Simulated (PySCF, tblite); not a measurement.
**C₆H₁₃FGeO: geometry, infrared bands and NMR shifts**

What infrared bands and NMR shifts should C₆H₁₃FGeO (`COC/C(C)=[CH]/[GeH2][CH2]F`) show?

Programs: tblite 0.8.0 and PySCF 2.14.0, with density-fitted response routines of our own. Each step states its level of theory. These are calculated values for one molecule in the gas phase, unless marked as measured. Atoms are numbered from 0 throughout.

**1. The starting structure**

22 atoms, charge 0, multiplicity 1; geometry from: force field or distance geometry start.

Bonds of the start (Å): C0–O1 1.38, O1–C2 1.37, C2–C3 1.48, C3–C4 1.49, C3–C5 1.33, C5–Ge6 1.90, Ge6–C7 1.92, C7–F8 1.38, C0–H9 1.10, C0–H10 1.12, C0–H11 1.11, C2–H12 1.12, C2–H13 1.11, C4–H14 1.10, C4–H15 1.10, C4–H16 1.12, C5–H17 1.09, Ge6–H18 1.57, Ge6–H19 1.56, C7–H20 1.12, C7–H21 1.09.

**2. Optimising the geometry with GFN2-xTB**

Job settings and geometry (Å):

```
{"job": {"kind": "relax", "xc": "GFN2-xTB", "basis": "xTB"}, "charge": 0, "multiplicity": 1}
C     -3.656100    -0.223500     0.608800
O     -2.291100    -0.046800     0.625600
C     -1.702800    -0.113200    -0.609600
C     -0.243800     0.092100    -0.460800
C      0.296300     1.334700     0.159200
C      0.575300    -0.879800    -0.860000
Ge     2.471800    -0.802900    -0.735900
C      3.183600     0.095000     0.809200
F      3.693300     1.321400     0.423900
H     -3.940600    -1.200400     0.185200
H     -4.115800    -0.164100     1.633600
H     -4.132800     0.561000    -0.020800
H     -2.114000     0.731200    -1.227400
H     -1.943100    -1.090700    -1.087600
H      0.458000     1.248700     1.248200
H      1.150300     1.765700    -0.387700
H     -0.520000     2.093300     0.047600
H      0.124600    -1.775500    -1.290500
H      2.954000    -2.294500    -0.634500
H      3.116400    -0.279200    -2.059800
H      4.089000    -0.477100     1.141800
H      2.537100     0.123800     1.689200
```

On the command line:

```
$ OMP_NUM_THREADS=1 python probes_run.py task.json out
```

This one command runs all jobs of the session in turn.

Output:

```text
step      E/eV     max force
  0    -819.77863    2.099
  1    -820.03507    1.163
  2    -820.11844    0.788
  3    -820.16962    0.544
  4    -820.19861    0.417
  5    -820.21204    0.311
  6    -820.21961    0.221
  7    -820.22529    0.162
  8    -820.23094    0.232
  9    -820.23723    0.220
 10    -820.24274    0.143
 11    -820.24640    0.113
 12    -820.24877    0.109
 13    -820.25066    0.121
 14    -820.25228    0.083
 15    -820.25356    0.070
 16    -820.25472    0.090
 17    -820.25602    0.101
 18    -820.25735    0.079
 19    -820.25846    0.065
 20    -820.25938    0.073
 21    -820.26042    0.102
 22    -820.26177    0.115
 23    -820.26334    0.091
 24    -820.26481    0.085
 25    -820.26608    0.072
 26    -820.26738    0.075
 27    -820.26881    0.087
 28    -820.27011    0.070
 29    -820.27129    0.067
 30    -820.27265    0.079
 31    -820.27439    0.097
 32    -820.27657    0.108
 33    -820.27882    0.114
 34    -820.28089    0.090
 35    -820.28282    0.078
 36    -820.28477    0.096
 37    -820.28671    0.088
 38    -820.28739    0.181
 39    -820.28779    0.126
 40    -820.28961    0.058
 41    -820.29022    0.056
 42    -820.29215    0.071
 43    -820.29286    0.071
 44    -820.29447    0.077
 45    -820.29526    0.070
 46    -820.29617    0.056
 47    -820.29708    0.065
 48    -820.29820    0.075
 49    -820.29918    0.067
 50    -820.30008    0.061
 51    -820.30101    0.084
 52    -820.30202    0.074
 53    -820.30284    0.059
 54    -820.30317    0.059
 55    -820.30376    0.056
 56    -820.30417    0.046
 57    -820.30506    0.041
 58    -820.30555    0.049
 59    -820.30616    0.050
 60    -820.30664    0.058
 61    -820.30718    0.069
 62    -820.30767    0.062
 63    -820.30813    0.060
 64    -820.30864    0.051
 65    -820.30928    0.041
 66    -820.30972    0.047
 67    -820.31026    0.053
 68    -820.31059    0.055
 69    -820.31092    0.045
 70    -820.31126    0.047
 71    -820.31164    0.047
 72    -820.31201    0.036
 73    -820.31231    0.062
 74    -820.31265    0.035
 75    -820.31303    0.033
 76    -820.31336    0.039
 77    -820.31378    0.042
 78    -820.31433    0.045
 79    -820.31507    0.054
 80    -820.31600    0.066
 81    -820.31704    0.065
 82    -820.31800    0.074
 83    -820.31881    0.069
 84    -820.31953    0.052
 85    -820.32020    0.059
 86    -820.32076    0.048
 87    -820.32115    0.047
 88    -820.32144    0.036
 89    -820.32173    0.054
 90    -820.32201    0.048
 91    -820.32229    0.032
 92    -820.32253    0.031
 93    -820.32276    0.040
 94    -820.32299    0.050
 95    -820.32326    0.038
 96    -820.32346    0.028
 97    -820.32362    0.026
 98    -820.32375    0.031
 99    -820.32392    0.034
100    -820.32410    0.033
101    -820.32429    0.032
102    -820.32449    0.031
103    -820.32471    0.035
104    -820.32500    0.043
105    -820.32535    0.047
106    -820.32569    0.043
107    -820.32585    0.045
108    -820.32608    0.030
109    -820.32620    0.029
110    -820.32641    0.031
111    -820.32657    0.029
112    -820.32677    0.028
113    -820.32696    0.027
114    -820.32714    0.029
115    -820.32734    0.042
116    -820.32759    0.052
117    -820.32792    0.057
118    -820.32828    0.045
119    -820.32866    0.047
120    -820.32909    0.048
121    -820.32944    0.048
122    -820.32980    0.065
123    -820.33018    0.042
124    -820.33060    0.030
125    -820.33081    0.030
126    -820.33104    0.026
127    -820.33122    0.023
128    -820.33135    0.021
129    -820.33145    0.021
130    -820.33156    0.022
131    -820.33170    0.032
132    -820.33185    0.038
133    -820.33199    0.028
134    -820.33216    0.024
135    -820.33234    0.029
136    -820.33256    0.033
137    -820.33274    0.031
138    -820.33288    0.024
139    -820.33300    0.019
140    -820.33313    0.021
141    -820.33325    0.024
142    -820.33334    0.021
143    -820.33340    0.020
144    -820.33347    0.021
145    -820.33355    0.023
146    -820.33361    0.021
147    -820.33366    0.017
148    -820.33371    0.017
149    -820.33376    0.016
150    -820.33381    0.015
151    -820.33384    0.009
```

Along the way: (not every step is listed)

| step | energy from step 0 (eV) | largest force (eV/Å) |
| --- | --- | --- |
| 0 | 0.0000 | 2.0986 |
| 1 | -0.2564 | 1.1634 |
| 2 | -0.3398 | 0.7881 |
| 3 | -0.3910 | 0.5442 |
| 4 | -0.4200 | 0.4175 |
| 5 | -0.4334 | 0.3107 |
| 6 | -0.4410 | 0.2206 |
| 7 | -0.4467 | 0.1624 |
| 8 | -0.4523 | 0.2319 |
| 21 | -0.4818 | 0.1023 |
| 34 | -0.5023 | 0.0899 |
| 47 | -0.5185 | 0.0653 |
| 60 | -0.5280 | 0.0577 |
| 73 | -0.5337 | 0.0624 |
| 86 | -0.5421 | 0.0479 |
| 99 | -0.5453 | 0.0338 |
| 112 | -0.5481 | 0.0278 |
| 125 | -0.5522 | 0.0297 |
| 138 | -0.5543 | 0.0236 |
| 146 | -0.5550 | 0.0212 |
| 147 | -0.5550 | 0.0168 |
| 148 | -0.5551 | 0.0173 |
| 149 | -0.5551 | 0.0165 |
| 150 | -0.5552 | 0.0154 |
| 151 | -0.5552 | 0.0091 |

Distances of close pairs at the start and the end, largest changes first:

| bond | before (Å) | after (Å) | change (Å) |
| --- | --- | --- | --- |
| Ge6–C7 | 1.924 | 1.998 | +0.074 |
| Ge6–H18 | 1.571 | 1.506 | -0.065 |
| Ge6–H19 | 1.563 | 1.502 | -0.061 |
| C5–Ge6 | 1.902 | 1.947 | +0.045 |
| O1–C2 | 1.370 | 1.412 | +0.042 |
| C0–H10 | 1.125 | 1.088 | -0.037 |
| C4–H16 | 1.120 | 1.090 | -0.030 |
| C7–H20 | 1.121 | 1.092 | -0.029 |

The final coordinates are the input of the step that follows.

**3. Vibrational analysis with GFN2-xTB**

Job settings and geometry (Å):

```
{"job": {"kind": "ir", "xc": "GFN2-xTB", "basis": "xTB"}, "charge": 0, "multiplicity": 1}
C     -3.659193    -0.092282     0.756096
O     -2.279567     0.139778     0.680535
C     -1.728495    -0.220572    -0.568788
C     -0.249185     0.072698    -0.559387
C      0.097940     1.481900    -0.218963
C      0.648033    -0.869743    -0.832216
Ge     2.583287    -0.653338    -0.839939
C      3.322689    -0.301007     0.982296
F      3.205294     1.044901     1.261891
H     -3.893413    -1.156135     0.620028
H     -3.974993     0.224720     1.748091
H     -4.203499     0.484864    -0.003041
H     -2.213658     0.364697    -1.370615
H     -1.913495    -1.287229    -0.771373
H     -0.335121     1.731070     0.748194
H      1.175579     1.623406    -0.178759
H     -0.326824     2.161549    -0.957404
H      0.296588    -1.869281    -1.057924
H      3.202496    -1.934866    -1.332657
H      3.071110     0.451869    -1.732600
H      4.384832    -0.543813     1.058302
H      2.779184    -0.833801     1.765814
```

Output:

```text
mode    cm-1     km/mol
  1      26.9      2.64
  2      35.3      0.58
  3      59.8      0.93
  4      74.7      5.59
  5      81.8      5.75
  6     142.4      3.45
  7     149.3      0.45
  8     176.6      0.59
  9     208.5      8.44
 10     228.8      3.56
 11     266.1      5.52
 12     272.1      4.47
 13     356.8      2.79
 14     415.7     52.48
 15     451.5      7.06
 16     538.1      8.69
 17     569.6     34.81
 18     621.4     70.07
 19     641.9     55.58
 20     711.6     33.49
 21     760.9    218.85
 22     793.7     48.76
 23     831.1    199.69
 24     892.8      2.35
 25     958.9      2.49
 26     992.7     29.92
 27    1013.5     47.14
 28    1030.0      3.81
 29    1055.1      2.52
 30    1112.0    102.96
 31    1137.5      2.35
 32    1152.8     27.23
 33    1166.4      7.75
 34    1189.6     21.50
 35    1207.5      9.11
 36    1246.5      9.46
 37    1298.2      0.54
 38    1337.2     12.27
 39    1387.5     17.59
 40    1408.9      1.70
 41    1424.4      0.82
 42    1447.0      7.16
 43    1464.1     15.36
 44    1469.4      6.05
 45    1480.7      1.30
 46    1493.0      3.26
 47    1683.3     73.75
 48    1949.0    316.52
 49    2013.8    470.10
 50    2805.0     67.13
 51    2862.1     56.39
 52    2886.4     57.75
 53    2911.9     67.45
 54    2946.7     36.24
 55    2950.3     21.47
 56    3002.2     25.15
 57    3018.8     42.77
 58    3027.9     21.01
 59    3028.3      5.40
 60    3033.0     23.74
```

The strongest bands and the atoms that carry them (share of the mass-weighted mode):

| cm⁻¹ | km/mol | atoms |
| --- | --- | --- |
| 621 | 70.1 | H19 57 %, C7 15 %, H20 13 % |
| 761 | 218.8 | H20 23 %, H21 21 %, C7 19 %, H19 18 % |
| 831 | 199.7 | H18 49 %, H19 48 % |
| 1112 | 103.0 | O1 52 %, C0 29 %, C2 13 % |
| 1683 | 73.8 | C3 58 %, C5 38 % |
| 1949 | 316.5 | H18 64 %, H19 35 % |
| 2014 | 470.1 | H19 64 %, H18 35 % |
| 2912 | 67.5 | H9 53 %, H11 43 % |

**4. Shielding tensors: PBE0/pcSseg-1**

Settings changed since step 3:

```diff
@@ -1,2 +1,2 @@
-{"job": {"kind": "ir", "xc": "GFN2-xTB", "basis": "xTB"}, "charge": 0, "multiplicity": 1}
+{"job": {"kind": "nmr", "xc": "PBE0", "basis": "pcSseg-1"}, "charge": 0, "multiplicity": 1}
 C     -3.659193    -0.092282     0.756096
```

Level: GIAO PBE0/pcSseg-1 NMR shielding, non-relativistic, gas phase.

Output:

```text
coarse grid: 81112 points
cycle   1  E = -2487.3526153137  dE =  2.288e-01  |g| = 1.091e+00  |ddm| = 4.167e+00
cycle   2  E = -2487.2468092763  dE =  1.058e-01  |g| = 1.313e+00  |ddm| = 1.590e+00
cycle   3  E = -2487.4813043682  dE = -2.345e-01  |g| = 1.760e-01  |ddm| = 1.078e+00
cycle   4  E = -2487.4858243565  dE = -4.520e-03  |g| = 6.757e-02  |ddm| = 1.411e-01
cycle   5  E = -2487.4864342701  dE = -6.099e-04  |g| = 1.202e-02  |ddm| = 5.010e-02
cycle   6  E = -2487.4864586823  dE = -2.441e-05  |g| = 6.327e-03  |ddm| = 1.465e-02
cycle   7  E = -2487.4864680128  dE = -9.331e-06  |g| = 9.727e-04  |ddm| = 5.864e-03
final grid: 172936 points
cycle   8  E = -2487.4864004751  dE =  1.602e-07  |g| = 1.514e-03  |ddm| = 3.928e-03
cycle   9  E = -2487.4863993684  dE =  1.107e-06  |g| = 2.619e-03  |ddm| = 3.441e-03
cycle  10  E = -2487.4864010181  dE = -1.650e-06  |g| = 1.886e-04  |ddm| = 2.208e-03
cycle  11  E = -2487.4864010266  dE = -8.498e-09  |g| = 2.992e-05  |ddm| = 1.875e-04
cycle  12  E = -2487.4864010268  dE = -1.633e-10  |g| = 8.542e-06  |ddm| = 3.196e-05
converged SCF energy = -2487.4864010268

GIAO shielding tensors (ppm)
atom      isotropic    diamagn.    paramagn.     s11        s22        s33       span
  0 C      125.615     240.645    -115.030     94.391     98.836    183.619     89.228
  1 O      306.151     401.762     -95.611    276.960    305.128    336.365     59.405
  2 C      102.000     247.542    -145.542     75.313     92.701    137.984     62.671
  3 C       20.654     261.423    -240.769   -104.890     13.622    153.230    258.120
  4 C      161.688     250.235     -88.547    145.336    157.670    182.056     36.720
  5 C       63.088     258.490    -195.402    -29.525     74.563    144.226    173.752
  6 Ge    1516.015    2754.210   -1238.194   1430.311   1530.209   1587.526    157.215
  7 C      103.787     243.178    -139.391     53.995     85.452    171.915    117.920
  8 F      458.422     476.931     -18.509    394.909    488.494    491.862     96.954
  9 H       28.336      27.701       0.635     24.390     26.019     34.599     10.209
 10 H       27.734      27.674       0.060     23.670     25.237     34.293     10.623
 11 H       28.369      27.137       1.232     24.409     26.204     34.493     10.083
 12 H       27.760      31.825      -4.065     25.420     27.300     30.561      5.142
 13 H       27.936      33.449      -5.512     24.486     27.885     31.437      6.951
 14 H       29.122      31.835      -2.713     24.370     29.355     33.640      9.270
 15 H       29.676      33.088      -3.412     24.352     29.750     34.925     10.573
 16 H       30.030      30.582      -0.552     26.093     28.185     35.814      9.721
 17 H       25.852      34.848      -8.995     22.732     25.668     29.157      6.425
 18 H       27.754      28.788      -1.034     20.912     22.645     39.704     18.791
 19 H       27.228      28.929      -1.700     21.157     22.591     37.936     16.779
 20 H       26.486      26.464       0.022     21.216     27.063     31.179      9.964
 21 H       26.542      29.905      -3.362     22.034     26.846     30.747      8.712
```

It took 1.8 min on 1 thread of Arm Neoverse N1, shared host; peak memory 1.1 GiB.

The references, computed at this level on geometries of the same kind, shield at (ppm): 1H TMS 31.72, 13C TMS 186.9, 19F CFCl3 170.9, 17O H2O 336.1, 73Ge GeMe4 1331. Their shielding less the atom's gives the shift. The references are single molecules in the gas phase, so shifts against H2O, NH3, PH3, H3PO4 or CFCl3 are not on the usual liquid scales and can be off by tens of ppm. Atoms listed in one row are averaged.

| atoms | environment | σ (ppm) | δ (ppm) |
| --- | --- | --- | --- |
| C3 | fully substituted alkene carbon | 20.7 | 166.3 |
| C5 | alkene CH | 63.1 | 123.8 |
| C2 | allylic sp3 CH2 bonded to O | 102.0 | 84.9 |
| C7 | sp3 CH2 bonded to F and Ge | 103.8 | 83.1 |
| C0 | methyl carbon bonded to O | 125.6 | 61.3 |
| C4 | allylic methyl carbon | 161.7 | 25.2 |
| H17 | hydrogen on an alkene CH | 25.85 | 5.86 |
| H20, H21 | hydrogen on an sp3 CH2 bonded to F and Ge | 26.51 | 5.20 |
| H18, H19 | hydrogen on a germanium bonded to 2 C | 27.49 | 4.23 |
| H12, H13 | hydrogen on an allylic sp3 CH2 bonded to O | 27.85 | 3.87 |
| H9, H10, H11 | hydrogen on a methyl carbon bonded to O | 28.15 | 3.57 |
| H14, H15, H16 | hydrogen on an allylic methyl carbon | 29.61 | 2.11 |
| O1 | ether oxygen | 306.2 | 29.9 |
| Ge6 | germanium bonded to 2 C, 2 H | 1516 | -185 |
| F8 | fluorine on an sp3 carbon | 458.4 | -287.5 |

Charges from the same density, by scheme (e):

| atoms | Mulliken | IAO | Hirshfeld | ESP fit |
| --- | --- | --- | --- | --- |
| C0 | -0.02 | -0.20 | -0.04 | -0.24 |
| O1 | -0.52 | -0.39 | -0.14 | -0.22 |
| C2 | 0.16 | -0.05 | 0.00 | -0.04 |
| C3 | -0.34 | 0.06 | 0.02 | 0.14 |
| C4 | -0.16 | -0.43 | -0.12 | -0.25 |
| C5 | -0.38 | -0.42 | -0.15 | -0.48 |
| Ge6 | 0.44 | 0.61 | 0.32 | 0.41 |
| C7 | -0.07 | -0.20 | -0.06 | -0.05 |
| F8 | -0.34 | -0.33 | -0.12 | -0.22 |

Mayer bond orders: C0–O1 0.93, O1–C2 0.93, C2–C3 1.05, C3–C4 1.07, C3–C5 1.85, C5–Ge6 0.90, Ge6–C7 0.92, C7–F8 0.84.

**5. What came out**

| quantity | value |
| --- | --- |
| strongest single infrared mode (GFN2-xTB) | 2014 cm⁻¹, 470 km/mol |
| zero-point energy (GFN2-xTB) | 107.1 kcal/mol |
| 13C shifts against TMS (PBE0/pcSseg-1) | 166.3, 123.8, 84.9, 83.1, 61.3, 25.2 ppm |
| 1H shifts against TMS (PBE0/pcSseg-1, means over atoms taken as alike) | 5.86, 5.20, 4.23, 3.87, 3.57, 2.11 ppm |
| 17O shifts against H2O (PBE0/pcSseg-1) | 29.9 ppm |
| 73Ge shifts against GeMe4 (PBE0/pcSseg-1) | -185 ppm |
| 19F shifts against CFCl3 (PBE0/pcSseg-1) | -287.5 ppm |

What this shows: The optimisation took 151 steps and gained 0.555 eV; among the close pairs (by a distance rule), Ge6–C7 changed most, from 1.924 to 1.998 Å. No mode is imaginary among the 60: a minimum at this level. The strongest single mode, at 2014 cm⁻¹, moves mainly H19 and H18. Unscaled tight-binding wavenumbers are off by several per cent, some by more. Its intensities can rank the bands wrongly. H17 (hydrogen on an alkene CH) lies farthest downfield among hydrogen, at 5.86 ppm; olefinic region. At PBE0/pcSseg-1: The largest span, 258 ppm, is at C3, where the paramagnetic term is -241 ppm. Spin-orbit coupling is left out, which matters for shieldings and couplings at and beside the heavy atoms.
